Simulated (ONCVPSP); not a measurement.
# An ONCV potential for Cl, from input to tests

Task: generate the file, and judge it by its errors in other configurations, its logarithmic derivatives, its ghosts and its cutoff.

The numbers are computed with ONCVPSP 4.0.1.1 (patched build) (LDA (Perdew-Wang 92), scalar-relativistic, spin-unpolarised reference atom).

## (1) The atom and the settings

Typed settings, in words:

| Property | Result |
| --- | --- |
| element | chlorine (Cl, Z = 17) |
| type | optimised norm-conserving Vanderbilt (ONCV) |
| frozen core | [Ne] |
| valence charge | 7 |
| reference configuration | 3s2 3p5 |
| partial waves | 3s: rc 1.30 bohr, ncon 5, nbas 8, qcut 5.5 1/bohr, 2 projectors, debl 3.9 Ha; 3p: rc 1.05 bohr, ncon 5, nbas 9, qcut 6.4 1/bohr, 2 projectors, debl 2.3 Ha; d scattering state at 0.33 Ha: rc 1.20 bohr, ncon 4, nbas 9, qcut 7.1 1/bohr, 2 projectors, debl 1 Ha |
| local potential | polynomial inside 0.85 bohr (lpopt 5, dvloc0 6 Ha) |
| core correction | Teter function, fcfact 3.5, rcfact 1.45 |

The nodes and maxima of the atom's own shells, from an earlier all-electron run, set the scale for the radii.

All-electron outer shells of the reference configuration (LDA (PZ), scalar-relativistic, ld1.x):

| shell | level (eV) | outermost node (bohr) | outermost maximum (bohr) |
| --- | --- | --- | --- |
| 2s | -251.73 | 0.12 | 0.36 |
| 2p | -191.63 | – | 0.30 |
| 3s | -20.69 | 0.56 | 1.27 |
| 3p | -8.70 | 0.53 | 1.43 |

## (2) The generation run

Contents of Cl.dat:

```
# ATOM AND REFERENCE CONFIGURATION
# atsym  z   nc   nv     iexc    psfile
  Cl 17.00    3    2  -001012      upf
#
#   n    l    f
    1    0    2.00
    2    0    2.00
    2    1    6.00
    3    0    2.00
    3    1    5.00
#
# PSEUDOPOTENTIAL AND OPTIMIZATION
# lmax
    2
#
#   l,   rc,      ep,       ncon, nbas, qcut
    0    1.30    0.00    5    8    5.50
    1    1.05    0.00    5    9    6.40
    2    1.20    0.33    4    9    7.10
#
# LOCAL POTENTIAL
# lloc, lpopt,  rc(5),   dvloc0
    4    5    0.85    6.00
#
# VANDERBILT-KLEINMAN-BYLANDER PROJECTORs
# l, nproj, debl
    0    2    3.90
    1    2    2.30
    2    2    1.00
#
# MODEL CORE CHARGE
# icmod, fcfact, rcfact
    3    3.50    1.45
#
# LOG DERIVATIVE ANALYSIS
# epsh1, epsh2, depsh
   -2.00    5.00    0.02
#
# OUTPUT GRID
# rlmax, drl
    6.00    0.01
#
# TEST CONFIGURATIONS
# ncnf
    4
# nvcnf
#   n    l    f
    2
    3    0    2.00
    3    1    4.00
#
    2
    3    0    2.00
    3    1    3.00
#
    2
    3    0    2.00
    3    1    2.00
#
    2
    3    0    2.00
    3    1    4.50
#
```

The run is started by

```sh
$ oncvpsp.x < Cl.dat > Cl.out
```

The output, Cl.out (without the consistency checks and plot data):

```text
ONCVPSP  (Optimized Norm-Conservinng Vanderbilt PSeudopotential)
scalar-relativistic version 4.0.1.1, modified

#   n    l    f        energy (Ha)
    1    0    2.00    -1.0076402E+02
    2    0    2.00    -9.2505545E+00
    2    1    6.00    -7.0420529E+00
    3    0    2.00    -7.6043264E-01
    3    1    5.00    -3.1977735E-01

Reference configufation results
  iterations    21
  all-electron total energy (Ha)   -4.60117130D+02

Begin loop to  construct optimized pseudo wave functions
and semi-local pseudopoentials for all angular momenta

   Wellstate for l =  0  n =  5
     eigenvalue =   3.1396
     asymptotic potential =   3.6396
     half-point radius =  2.8542

Calculating optimized projector #   1

 for l=   0

    Fraction of norm inside rc  0.386466
    Optimizing pswf for qcut=   5.51 a_B^-1,  ecut=  15.19 Ha
    Residual kinetic energy error=  1.34D-03 Ha

    Energy error per electron        Cutoff
         Ha          eV             Ha
         0.01000     0.27211       11.34
         0.00100     0.02721       15.94
         0.00010     0.00272       35.49
         0.00001     0.00027       65.41

Calculating optimized projector #   2

 for l=   0

    Fraction of norm inside rc  0.082787
    Optimizing pswf for qcut=   5.51 a_B^-1,  ecut=  15.19 Ha
    Residual kinetic energy error=  6.77D-03 Ha

    Energy error per electron        Cutoff
         Ha          eV             Ha
         0.01000     0.27211       13.90
         0.00100     0.02721       99.77
         0.00010     0.00272      128.39
         0.00001     0.00027      143.19

   Wellstate for l =  1  n =  4
     eigenvalue =   1.9802
     asymptotic potential =   2.4802
     half-point radius =  2.3218

Calculating optimized projector #   1

 for l=   1

    Fraction of norm inside rc  0.133579
    Optimizing pswf for qcut=   6.40 a_B^-1,  ecut=  20.48 Ha
    Residual kinetic energy error=  1.39D-02 Ha

    Energy error per electron        Cutoff
         Ha          eV             Ha
         0.01000     0.27211       30.52
         0.00100     0.02721      207.28
         0.00010     0.00272      242.04
         0.00001     0.00027      264.72

Calculating optimized projector #   2

 for l=   1

    Fraction of norm inside rc  0.119987
    Optimizing pswf for qcut=   6.40 a_B^-1,  ecut=  20.48 Ha
    Residual kinetic energy error=  5.32D-02 Ha

    Energy error per electron        Cutoff
         Ha          eV             Ha
         0.01000     0.27211       59.49
         0.00100     0.02721      274.96
         0.00010     0.00272      313.77
         0.00001     0.00027      342.85

   Wellstate for l =  2  n =  3
     eigenvalue =   0.3300
     asymptotic potential =   0.8300
     half-point radius =  3.9254

   Wellstate for l =  2  n =  4
     eigenvalue =   1.3300
     asymptotic potential =   1.8300
     half-point radius =  3.4879

Calculating optimized projector #   1

 for l=   2

    Fraction of norm inside rc  0.125460
    Optimizing pswf for qcut=   7.11 a_B^-1,  ecut=  25.27 Ha
    Residual kinetic energy error=  2.51D-03 Ha

    Energy error per electron        Cutoff
         Ha          eV             Ha
         0.01000     0.27211       19.51
         0.00100     0.02721       39.93
         0.00010     0.00272      191.51
         0.00001     0.00027      222.48

Calculating optimized projector #   2

 for l=   2

    Fraction of norm inside rc  0.163807
    Optimizing pswf for qcut=   7.11 a_B^-1,  ecut=  25.27 Ha
    Residual kinetic energy error=  6.08D-03 Ha

    Energy error per electron        Cutoff
         Ha          eV             Ha
         0.01000     0.27211       23.26
         0.00100     0.02721       36.13
         0.00010     0.00272      190.26
         0.00001     0.00027      276.66

Construct Vanderbilt / Kleinmman-Bylander projectors

B matrix Hermiticity error, ll=   0
   1   2   -2.8725E-04

  Orthonormal projector coefficients  1.3070E+01  2.6126E+00

B matrix Hermiticity error, ll=   1
   1   2    1.4265E-04

  Orthonormal projector coefficients -4.9132E+01  5.6651E+00

B matrix Hermiticity error, ll=   2
   1   2    3.2599E-05

  Orthonormal projector coefficients -3.7922E+01 -2.9712E+00

Model core correction analysis
  based on d2Exc/dn_idn_j

d2excae - all-electron derivatives

   -3.321812D-02   -2.801465D-02
   -2.801527D-02   -2.604452D-02

d2excps - pseudofunction derivatives with no core correction

   -3.769460D-02   -3.108049D-02
   -3.108158D-02   -2.815053D-02

rms 2nd derivative error    3.289214E-03

rmatch, rhocmatch    0.8346    2.8844

Teter function model core charge with specified parameters

d2excps - pseudofunction derivatives with core correction

   -3.395616D-02   -2.845788D-02
   -2.845845D-02   -2.626214D-02

rms 2nd derivative error    4.962139E-04

Pseudoatom total energy  -15.027078

Diagnostic tests using Vanderbilt-Kleinman-Bylander pseudopotentials
  1 or more projectors used as specified by nproj input data

   l    rcore       rmatch      e in        delta e   norm test  slope test

   0   1.3070993   1.3467857  -0.7604326  -0.0000082   1.0000466   1.0001070
   0   1.3070993   1.3467857   3.1395674   0.0000019   1.0003546   1.0003546

   1   1.0538560   1.0858534  -0.3197774   0.0000148   1.0000675   1.0000519
   1   1.0538560   1.0858534   1.9802226   0.0000647   1.0001918   1.0001918

   2   1.2020897   1.2385877   0.3300000   0.0000223   1.0000924   1.0000924
   2   1.2020897   1.2385877   1.3300000   0.0000251   1.0001348   1.0001348

 Testing for bound ghosts
   n   l    E NL Schr. Eq   E Basis Diag.   E Cutoff

   1   0       -0.760441       -0.752192    152.61

       1                       -4.798203    353.23  WARNING - GHOST(-)
   2   1       -0.319763       -0.217854    353.23

 Testing for highly-localized positive-energy ghosts
       l    <radius>/rc     E Basis Diag.   E Cutoff

       0        0.658082        7.721505    152.61  WARNING - GHOST(+)

Test configuration 0

   n   l     f        eae           eps        diff
   1   0  2.0000 -100.76402310
   2   0  2.0000   -9.25055455
   2   1  6.0000   -7.04205294
   3   0  2.0000   -0.76043264   -0.76044084   -8.21D-06
   3   1  5.0000   -0.31977735   -0.31976254    1.48D-05

    Total energies and differences
      AE_ref= -4.60117130D+02  AE_tst= -4.60117130D+02  dif=  0.00D+00
      PS_ref= -1.50270777D+01  PS_tst= -1.50270777D+01  dif= -1.07D-14
      PSP excitation error=  1.07D-14

Test configuration 1

   n   l     f        eae           eps        diff
   1   0  2.0000 -101.24470841
   2   0  2.0000   -9.72090629
   2   1  6.0000   -7.51365095
   3   0  2.0000   -1.17825660   -1.17820346    5.31D-05
   3   1  4.0000   -0.71696583   -0.71687950    8.63D-05

    Total energies and differences
      AE_ref= -4.60117130D+02  AE_tst= -4.59603778D+02  dif=  5.13D-01
      PS_ref= -1.50270777D+01  PS_tst= -1.45137180D+01  dif=  5.13D-01
      PSP excitation error= -7.43D-06

Test configuration 2

   n   l     f        eae           eps        diff
   1   0  2.0000 -101.81734296
   2   0  2.0000  -10.27348104
   2   1  6.0000   -8.06855908
   3   0  2.0000   -1.64897966   -1.64859877    3.81D-04
   3   1  3.0000   -1.16732224   -1.16688841    4.34D-04

    Total energies and differences
      AE_ref= -4.60117130D+02  AE_tst= -4.58665684D+02  dif=  1.45D+00
      PS_ref= -1.50270777D+01  PS_tst= -1.35757763D+01  dif=  1.45D+00
      PSP excitation error=  1.44D-04

Test configuration 3

   n   l     f        eae           eps        diff
   1   0  2.0000 -102.47353761
   2   0  2.0000  -10.89837443
   2   1  6.0000   -8.69703485
   3   0  2.0000   -2.16254573   -2.16129484    1.25D-03
   3   1  2.0000   -1.66166094   -1.66028236    1.38D-03

    Total energies and differences
      AE_ref= -4.60117130D+02  AE_tst= -4.57254675D+02  dif=  2.86D+00
      PS_ref= -1.50270777D+01  PS_tst= -1.21655054D+01  dif=  2.86D+00
      PSP excitation error=  8.82D-04

Test configuration 4

   n   l     f        eae           eps        diff
   1   0  2.0000 -100.99208180
   2   0  2.0000   -9.47455519
   2   1  6.0000   -7.26655189
   3   0  2.0000   -0.96183809   -0.96183475    3.34D-06
   3   1  4.5000   -0.51091849   -0.51088669    3.18D-05

    Total energies and differences
      AE_ref= -4.60117130D+02  AE_tst= -4.59910143D+02  dif=  2.07D-01
      PS_ref= -1.50270777D+01  PS_tst= -1.48200818D+01  dif=  2.07D-01
      PSP excitation error= -8.67D-06
```

It took 2.6 s on 1 thread of AMD EPYC 9R45, shared host.

All-electron and pseudo partial waves u(r) = r·R(r), from the program's wave files:

| r (bohr) | 3p AE | 3p PS |
| --- | --- | --- |
| 0.065 | -0.1102 | 0.0033 |
| 0.130 | -0.2600 | 0.0174 |
| 0.195 | -0.3474 | 0.0470 |
| 0.260 | -0.3617 | 0.0874 |
| 0.325 | -0.3181 | 0.1291 |
| 0.390 | -0.2359 | 0.1706 |
| 0.455 | -0.1314 | 0.2196 |
| 0.520 | -0.0170 | 0.2783 |
| 0.585 | 0.0988 | 0.3357 |
| 0.650 | 0.2099 | 0.3795 |
| 0.715 | 0.3127 | 0.4121 |
| 0.780 | 0.4052 | 0.4485 |
| 0.845 | 0.4865 | 0.4986 |
| 0.910 | 0.5561 | 0.5578 |
| 0.975 | 0.6146 | 0.6146 |
| 1.040 | 0.6623 | 0.6622 |
| 1.105 | 0.7001 | 0.7001 |
| 1.170 | 0.7290 | 0.7289 |
| 1.235 | 0.7497 | 0.7497 |
| 1.300 | 0.7634 | 0.7634 |
| 1.365 | 0.7708 | 0.7708 |
| 1.430 | 0.7728 | 0.7728 |
| 1.495 | 0.7702 | 0.7702 |
| 1.560 | 0.7638 | 0.7637 |
| 1.625 | 0.7541 | 0.7540 |
| 1.690 | 0.7417 | 0.7417 |

Densities times 4π (e/bohr³); a dash where the program caps the true core:

| r (bohr) | pseudo valence | true core | model core |
| --- | --- | --- | --- |
| 0.065 | 0.1281 | – | 10 |
| 0.195 | 0.4566 | – | 9.298 |
| 0.325 | 1.071 | – | 8.024 |
| 0.455 | 1.636 | – | 6.416 |
| 0.585 | 2.358 | – | 4.737 |
| 0.715 | 2.619 | 8.092 | 3.212 |
| 0.845 | 2.893 | 2.635 | 1.986 |
| 0.975 | 3.221 | 0.8519 | 1.108 |
| 1.105 | 3.186 | 0.2753 | 0.549 |
| 1.235 | 2.864 | 0.08898 | 0.2357 |
| 1.365 | 2.421 | 0.02885 | 0.08412 |
| 1.495 | 1.965 | 0.009414 | 0.0231 |
| 1.625 | 1.555 | 0.003087 | 0.004 |

## (3) Transferability, from the output's test configurations

Excitation and ionisation energies from 3s2 3p5, with the error of the potential.

| valence configuration | charge | ΔE all-electron (eV) | error AE − PS (meV) |
| --- | --- | --- | --- |
| 3s2 3p4 | +1 | 13.969 | -0.2 |
| 3s2 3p3 | +2 | 39.496 | +3.9 |
| 3s2 3p2 | +3 | 77.891 | +24 |
| 3s2 3p4.5 | +0.5 | 5.632 | -0.2 |

## (4) Logarithmic derivatives

Taken from the files of the generation run. The phase is arctan(r·R′/R) of the radial function R, unwrapped, with energies in Ha. A pole is an energy at which the radial function vanishes at the test radius. The pseudo phase is shifted by a multiple of π to meet the all-electron one at the reference energy. Levels narrower than the energy grid can be missing from the poles. The last column is the largest difference on the grid between −0.5 and +0.5 Ha.

| channel | radius (bohr) | reference (Ha) | poles AE | poles PS | window around the reference with phases within 0.05 rad (Ha) | largest difference near zero (rad) |
| --- | --- | --- | --- | --- | --- | --- |
| s | 1.32 | -0.76 | 3.17 | 3.17 | the whole range | 0.000 |
| p | 1.07 | -0.32 | none | none | the whole range | 0.000 |
| d | 1.22 | 0.33 | 4.29 | 4.29 | the whole range | 0.000 |

Phases (rad) along the scan:

| E (Ha) | s AE | s PS | d AE | d PS |
| --- | --- | --- | --- | --- |
| -1.98 | 0.215 | 0.212 | 0.941 | 0.941 |
| -1.62 | -0.129 | -0.130 | 0.859 | 0.859 |
| -1.26 | -0.476 | -0.476 | 0.750 | 0.750 |
| -0.90 | -0.759 | -0.759 | 0.600 | 0.600 |
| -0.54 | -0.965 | -0.966 | 0.394 | 0.394 |
| -0.18 | -1.112 | -1.112 | 0.120 | 0.120 |
| 0.18 | -1.217 | -1.218 | -0.205 | -0.205 |
| 0.54 | -1.296 | -1.297 | -0.525 | -0.525 |
| 0.90 | -1.358 | -1.358 | -0.788 | -0.788 |
| 1.26 | -1.407 | -1.407 | -0.985 | -0.985 |
| 1.62 | -1.447 | -1.448 | -1.128 | -1.128 |
| 1.98 | -1.482 | -1.482 | -1.234 | -1.235 |
| 2.34 | -1.512 | -1.512 | -1.316 | -1.316 |
| 2.70 | -1.539 | -1.539 | -1.381 | -1.381 |
| 3.06 | -1.564 | -1.564 | -1.435 | -1.435 |
| 3.42 | -1.587 | -1.587 | -1.480 | -1.480 |
| 3.78 | -1.609 | -1.609 | -1.520 | -1.520 |
| 4.14 | -1.631 | -1.632 | -1.556 | -1.556 |
| 4.50 | -1.653 | -1.655 | -1.590 | -1.590 |
| 4.86 | -1.676 | -1.679 | -1.623 | -1.623 |

## (5) Convergence and ghost test

Read off the output, the cutoffs (Ha) at which the residual kinetic energy of the hardest occupied pseudo-wave falls to 1 and 0.1 mHa per electron: 207 Ha and 242 Ha.

The program's own ghost test: GHOST(-) flagged for p at -130.6 eV; GHOST(+) flagged for s at 210.1 eV.

Cutoff (Ha) at which the first wave of each channel reaches a given error (Ha per electron):

| error | s | p | d |
| --- | --- | --- | --- |
| 1.0e-02 | 11.3 | 30.5 | 19.5 |
| 3.2e-03 | 13.6 | 142.5 | 24.2 |
| 1.0e-03 | 15.9 | 207.3 | 39.9 |
| 3.2e-04 | 26.1 | 227.2 | 118.8 |
| 1.0e-04 | 35.5 | 242.0 | 191.5 |
| 3.2e-05 | 55.7 | 253.6 | 209.5 |
| 1.0e-05 | 65.4 | 264.7 | 222.5 |

## (6) Outcome

| quantity | value |
| --- | --- |
| cutoffs for 1 and 0.1 mHa per electron, occupied waves | 207 Ha and 242 Ha |
| bound ghosts | p at -130.57 eV |
| GHOST(+) flags | s at 210 eV |
| largest test error (AE − PS) | +24 meV, for 3s2 3p2 |
| largest phase difference near zero energy, channels read | 0.000 rad |
| rms error of d²Exc/dn², without and with the model core | 3.29 and 0.50 mHa |

A bound ghost (p) makes it unfit for use: electrons can fall into a state that the atom doesn't have. By total energies transferability is good: the largest error is 24 meV on 77.9 eV, for 3s2 3p2. Atomic tests can pass in spite of a ghost, since they solve only for the levels asked. The potential is very hard: the looser tolerance needs 207 Ha. At the looser tolerance the 3p wave is the slowest; 3s needs 16 Ha. Near zero energy the phases of the channels with partial waves agree within 0.001 rad. The program also flags highly localised states, GHOST(+) (s). These are tests on the free atom; a crystal test is still owed.
